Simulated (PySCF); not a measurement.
# C6H7NSe: a tour of settings, part 2 of 2

PySCF 2.14.0. Atoms count from 0. Earlier steps stand in the parts before.

### 4 NMR shieldings: wB97X-D/pcSseg-1 in chloroform

What the job is given:

```
{"job": {"kind": "nmr", "xc": "wB97X-D", "basis": "pcSseg-1", "solvent": "chloroform", "pop": true, "grid": 1, "scf": {"conv": 1e-07}}, "charge": 0, "multiplicity": 1}
C     -2.232908    -1.106023    -0.174699
C     -0.923208    -0.891275    -0.118213
C     -0.282442     0.408699    -0.065388
C     -0.910710     1.626076    -0.162649
Se     0.305145     2.999320    -0.036642
N      1.601358     1.792945     0.141436
C      1.133977     0.577845     0.103473
C      2.094661    -0.554746     0.245145
H     -2.635132    -2.103641    -0.209021
H     -2.951182    -0.304184    -0.185071
H     -0.249284    -1.737110    -0.102657
H     -1.960245     1.807399    -0.298886
H      3.098149    -0.158916     0.372881
H      1.837398    -1.163245     1.111116
H      2.070009    -1.185155    -0.642737
```

With the program's defaults for keys left out, this is: GIAO wB97X-D/pcSseg-1 NMR shielding, non-relativistic, IEF-PCM chloroform.

Output:

```text
final grid: 60840 points
cycle   1  E = -2688.7388464835  dE =  6.093e-01  |g| = 7.648e-01  |ddm| = 4.047e+00
cycle   2  E = -2688.7533566069  dE = -1.451e-02  |g| = 5.567e-01  |ddm| = 9.530e-01
cycle   3  E = -2688.7876530457  dE = -3.430e-02  |g| = 1.476e-01  |ddm| = 4.959e-01
cycle   4  E = -2688.7916263078  dE = -3.973e-03  |g| = 5.197e-02  |ddm| = 1.681e-01
cycle   5  E = -2688.7921766303  dE = -5.503e-04  |g| = 7.227e-03  |ddm| = 5.409e-02
cycle   6  E = -2688.7921995375  dE = -2.291e-05  |g| = 2.705e-03  |ddm| = 2.185e-02
cycle   7  E = -2688.7922026557  dE = -3.118e-06  |g| = 1.145e-03  |ddm| = 5.078e-03
cycle   8  E = -2688.7922036223  dE = -9.666e-07  |g| = 3.723e-04  |ddm| = 2.931e-03
cycle   9  E = -2688.7922037489  dE = -1.266e-07  |g| = 1.959e-04  |ddm| = 1.121e-03
cycle  10  E = -2688.7922037701  dE = -2.123e-08  |g| = 5.092e-05  |ddm| = 4.889e-04
converged SCF energy = -2688.7922037701

GIAO shielding tensors (ppm)
atom      isotropic    diamagn.    paramagn.     s11        s22        s33       span
  0 C       63.185     254.734    -191.549    -49.330     70.983    167.902    217.232
  1 C       51.402     252.205    -200.803    -70.793     62.678    162.320    233.114
  2 C       46.817     258.424    -211.607    -26.678     37.427    129.701    156.379
  3 C       21.957     252.535    -230.578    -84.137      7.158    142.851    226.989
  4 Se     778.373    2998.392   -2220.018    193.988    976.278   1164.854    970.866
  5 N      -79.758     333.409    -413.167   -297.800   -135.578    194.103    491.904
  6 C       10.924     253.636    -242.711    -66.133     -8.652    107.558    173.690
  7 C      164.415     246.371     -81.956    150.663    155.004    187.578     36.916
  8 H       25.949      28.848      -2.900     23.824     24.439     29.584      5.760
  9 H       25.417      32.047      -6.630     22.915     23.345     29.991      7.075
 10 H       24.720      32.518      -7.798     21.420     22.814     29.925      8.505
 11 H       22.272      32.455     -10.183     19.158     19.928     27.731      8.573
 12 H       28.798      27.195       1.603     23.672     28.702     34.019     10.347
 13 H       29.160      29.044       0.116     24.885     27.934     34.660      9.775
 14 H       29.132      28.946       0.187     24.887     27.828     34.682      9.794
```

Run time: 26 s. Hardware: 1 thread of Arm Neoverse V2, shared host; peak memory 1 GiB.

Key values: δ C6 176.8, C3 165.8, C2 140.9, C1 136.3, H11 9.54, H10 7.09 ppm.

### 5 Shielding tensors: PBE0/def2-SVPD

Same as in step 4 but for these lines:

```diff
@@ -1,2 +1,2 @@
-{"job": {"kind": "nmr", "xc": "wB97X-D", "basis": "pcSseg-1", "solvent": "chloroform", "pop": true, "grid": 1, "scf": {"conv": 1e-07}}, "charge": 0, "multiplicity": 1}
+{"job": {"kind": "nmr", "xc": "PBE0", "basis": "def2-SVPD", "pop": false, "scf": {"guess": "1e", "max_cycle": 73}}, "charge": 0, "multiplicity": 1}
 C     -2.232908    -1.106023    -0.174699
```

Level: GIAO PBE0/def2-SVPD NMR shielding, non-relativistic, gas phase.

Output:

```text
final grid: 128920 points
cycle   1  E = -2068.9883656724  dE =  4.282e+02  |g| = 2.433e+01  |ddm| = 1.137e+03
cycle   2  E = -2297.8407435784  dE = -2.289e+02  |g| = 1.200e+01  |ddm| = 1.172e+03
cycle   3  E = -2165.8903182171  dE =  1.320e+02  |g| = 2.011e+01  |ddm| = 8.525e+02
cycle   4  E = -2473.7804194901  dE = -3.079e+02  |g| = 1.499e+01  |ddm| = 4.196e+02
cycle   5  E = -2644.6408253715  dE = -1.709e+02  |g| = 9.531e+00  |ddm| = 1.156e+02
cycle   6  E = -2529.2331612412  dE =  1.154e+02  |g| = 1.584e+01  |ddm| = 7.942e+01
cycle   7  E = -2668.5339539568  dE = -1.393e+02  |g| = 7.139e+00  |ddm| = 7.231e+01
cycle   8  E = -2576.9764147476  dE =  9.156e+01  |g| = 2.110e+01  |ddm| = 1.481e+02
cycle   9  E = -2671.0649919939  dE = -9.409e+01  |g| = 1.054e+01  |ddm| = 1.467e+02
cycle  10  E = -2533.3253160145  dE =  1.377e+02  |g| = 1.632e+01  |ddm| = 2.087e+02
cycle  11  E = -2564.4987821919  dE = -3.117e+01  |g| = 1.312e+01  |ddm| = 3.084e+02
cycle  12  E = -2682.4326481052  dE = -1.179e+02  |g| = 4.038e+00  |ddm| = 2.218e+02
cycle  13  E = -2686.3759626285  dE = -3.943e+00  |g| = 2.379e+00  |ddm| = 1.447e+01
cycle  14  E = -2686.1972589744  dE =  1.787e-01  |g| = 2.416e+00  |ddm| = 9.956e+00
cycle  15  E = -2687.9767617827  dE = -1.780e+00  |g| = 3.335e-01  |ddm| = 5.596e+00
cycle  16  E = -2687.9872129522  dE = -1.045e-02  |g| = 2.832e-01  |ddm| = 1.183e+00
cycle  17  E = -2688.0059213375  dE = -1.871e-02  |g| = 4.770e-02  |ddm| = 5.991e-01
cycle  18  E = -2688.0064430276  dE = -5.217e-04  |g| = 2.623e-02  |ddm| = 1.228e-01
cycle  19  E = -2688.0065903304  dE = -1.473e-04  |g| = 9.504e-03  |ddm| = 6.548e-02
cycle  20  E = -2688.0066121388  dE = -2.181e-05  |g| = 2.718e-03  |ddm| = 2.898e-02
cycle  21  E = -2688.0066139349  dE = -1.796e-06  |g| = 1.110e-03  |ddm| = 7.985e-03
cycle  22  E = -2688.0066142341  dE = -2.992e-07  |g| = 3.107e-04  |ddm| = 2.932e-03
cycle  23  E = -2688.0066142633  dE = -2.922e-08  |g| = 9.116e-05  |ddm| = 8.745e-04
cycle  24  E = -2688.0066142659  dE = -2.521e-09  |g| = 1.858e-05  |ddm| = 2.973e-04
cycle  25  E = -2688.0066142660  dE = -1.346e-10  |g| = 6.978e-06  |ddm| = 7.876e-05
converged SCF energy = -2688.0066142660

GIAO shielding tensors (ppm)
atom      isotropic    diamagn.    paramagn.     s11        s22        s33       span
  0 C       82.088     260.287    -178.199    -17.689     85.811    178.143    195.832
  1 C       67.144     274.219    -207.075    -44.883     75.160    171.156    216.039
  2 C       61.573     264.480    -202.907     -4.556     49.286    139.990    144.546
  3 C       42.314     246.768    -204.454    -60.414     33.763    153.594    214.008
  4 Se    1005.840    3018.616   -2012.776    509.131   1131.787   1376.602    867.470
  5 N      -61.722     276.760    -338.482   -274.072   -108.777    197.682    471.754
  6 C       31.576     257.513    -225.938    -38.380     11.756    121.351    159.730
  7 C      174.679     259.350     -84.671    163.665    165.311    195.061     31.396
  8 H       26.335      27.910      -1.576     24.455     24.954     29.596      5.140
  9 H       25.779      35.531      -9.753     23.589     23.927     29.820      6.231
 10 H       24.731      28.731      -4.001     21.679     22.126     30.386      8.707
 11 H       22.707      39.465     -16.758     18.588     20.948     28.586      9.998
 12 H       28.815      26.250       2.565     23.836     28.829     33.780      9.945
 13 H       29.347      27.238       2.109     25.061     28.461     34.519      9.458
 14 H       29.330      26.860       2.470     25.091     28.366     34.533      9.442
```

It took 49 s on 1 thread of Arm Neoverse V2, shared host; peak memory 0.91 GiB.

Despite a poor start guess, the SCF converged in 25 cycles.

Key values: δ C6 162.6, C3 151.8, C2 132.6, C1 127.0, H11 9.17, H10 7.15 ppm.

### 6 NMR shieldings: PBE0/3-21G

Same as in step 5 but for these lines:

```diff
@@ -1,2 +1,2 @@
-{"job": {"kind": "nmr", "xc": "PBE0", "basis": "def2-SVPD", "pop": false, "scf": {"guess": "1e", "max_cycle": 73}}, "charge": 0, "multiplicity": 1}
+{"job": {"kind": "nmr", "xc": "PBE0", "basis": "3-21G", "pop": true, "scf": {"guess": "atom"}}, "charge": 0, "multiplicity": 1}
 C     -2.232908    -1.106023    -0.174699
```

Method: GIAO PBE0/3-21G NMR shielding, non-relativistic, gas phase.

Output:

```text
final grid: 128920 points
cycle   1  E = -2675.2366285101  dE =  2.706e+00  |g| = 1.060e+00  |ddm| = 4.706e+00
cycle   2  E = -2675.0324432731  dE =  2.042e-01  |g| = 1.294e+00  |ddm| = 2.944e+00
cycle   3  E = -2675.5226065773  dE = -4.902e-01  |g| = 2.445e-01  |ddm| = 2.152e+00
cycle   4  E = -2675.5368068101  dE = -1.420e-02  |g| = 1.124e-01  |ddm| = 4.307e-01
cycle   5  E = -2675.5398393668  dE = -3.033e-03  |g| = 3.939e-02  |ddm| = 1.789e-01
cycle   6  E = -2675.5402636204  dE = -4.243e-04  |g| = 1.314e-02  |ddm| = 6.753e-02
cycle   7  E = -2675.5403028558  dE = -3.924e-05  |g| = 3.347e-03  |ddm| = 1.796e-02
cycle   8  E = -2675.5403058368  dE = -2.981e-06  |g| = 9.093e-04  |ddm| = 5.314e-03
cycle   9  E = -2675.5403061009  dE = -2.641e-07  |g| = 2.464e-04  |ddm| = 1.808e-03
cycle  10  E = -2675.5403061165  dE = -1.563e-08  |g| = 1.302e-04  |ddm| = 4.725e-04
cycle  11  E = -2675.5403061214  dE = -4.850e-09  |g| = 2.286e-05  |ddm| = 2.103e-04
cycle  12  E = -2675.5403061215  dE = -1.382e-10  |g| = 1.390e-05  |ddm| = 4.414e-05
converged SCF energy = -2675.5403061215

GIAO shielding tensors (ppm)
atom      isotropic    diamagn.    paramagn.     s11        s22        s33       span
  0 C      101.782     254.837    -153.055     12.100    106.955    186.291    174.192
  1 C       93.663     249.938    -156.275     -4.979    103.059    182.910    187.889
  2 C       89.785     246.928    -157.143     32.482     82.499    154.374    121.892
  3 C       73.017     264.456    -191.438    -11.193     62.565    167.680    178.873
  4 Se    1251.906    2974.392   -1722.486    802.854   1332.990   1619.875    817.021
  5 N      -42.159     331.533    -373.693   -279.809    -60.883    214.214    494.024
  6 C       62.642     244.967    -182.325     -0.307     54.495    133.739    134.046
  7 C      188.278     245.943     -57.665    175.821    180.180    208.831     33.010
  8 H       27.306      30.030      -2.723     25.262     25.806     30.852      5.590
  9 H       26.818      31.954      -5.136     23.943     24.944     31.567      7.624
 10 H       26.306      30.889      -4.584     22.534     25.285     31.100      8.566
 11 H       24.529      33.357      -8.828     21.697     22.945     28.945      7.248
 12 H       30.320      30.700      -0.379     24.963     29.551     36.447     11.484
 13 H       30.563      28.915       1.648     25.852     29.604     36.232     10.380
 14 H       30.544      28.992       1.552     25.874     29.510     36.248     10.374
```

Run time: 9.4 s. Hardware: 1 thread of Arm Neoverse V2, shared host; peak memory 0.6 GiB.

This run: δ C6 146.9, C3 136.5, C2 119.7, C1 115.8, H11 8.74, H10 6.96 ppm.

### 7 Run by run: NMR shifts

Shifts (ppm) of some atoms, chosen among heavy atoms and hydrogens apart, with basis size and wall time:

```tsv
run	C6	C3	C2	C1	C0	H11	H8	functions	time
PBE0/pcSseg-1	171.8	159.8	139.8	134.9	121.3	9.19	5.65	195	31 s
wB97X-D/pcSseg-1 in chloroform	176.8	165.8	140.9	136.3	124.5	9.54	5.86	195	26 s
PBE0/def2-SVPD	162.6	151.8	132.6	127.0	112.1	9.17	5.54	237	49 s
PBE0/3-21G	146.9	136.5	119.7	115.8	107.7	8.74	5.96	99	9.4 s
```

### 8 Outcome

The summary covers parts 1 to 2.

| quantity | value |
| --- | --- |
| ¹³C shifts against TMS (PBE0/pcSseg-1) | 171.8, 159.8, 139.8, 134.9, 121.3, 22.1 ppm |
| ¹H shifts against TMS (PBE0/pcSseg-1, means over atoms taken as alike) | 9.19, 6.96, 6.15, 5.65, 2.74 ppm |
| ⁷⁷Se shifts against Me2Se (PBE0/pcSseg-1) | 954 ppm |
| ¹⁵N shifts against NH3 (PBE0/pcSseg-1) | 358.6 ppm |
| surface potential, least and greatest | -1.63 V and 1.31 V |
| lowest singlet (PBE0/def2-SVPD) | 4.47 eV (277 nm), f = 0.249 |
| lowest triplet | 2.92 eV |
| range of the shift of C6 | 146.9 to 176.8 ppm |

Single values in the summary come from the first run of each kind that ended normally (PBE0/pcSseg-1; PBE0/def2-SVPD), which need not be the best level. At PBE0/pcSseg-1: The largest span, 902 ppm, is at Se4, where the paramagnetic term is -2194 ppm. NICS(1)zz of -24 ppm above the planar ring from C2 marks a diatropic (aromatic) ring current. By nearest atom (PBE0/pcSseg-1), the HOMO sits on Se4 29 %; C0, C2 about 18 % each and the LUMO on C3 24 %; Se4 16 %. The first singlet state (HOMO→LUMO 0.94) lies at 4.47 eV and is bright. The lowest triplet lies 1.56 eV below the lowest singlet (triplets in Tamm-Dancoff, singlets in full TDDFT). Among the atoms with a shift in every run: Across the 4 runs the shift of C6 moves most, between 146.9 (PBE0/3-21G) and 176.8 ppm (wB97X-D/pcSseg-1 in chloroform). Spin-orbit coupling is left out, which matters for shieldings and couplings at and beside the heavy atoms.
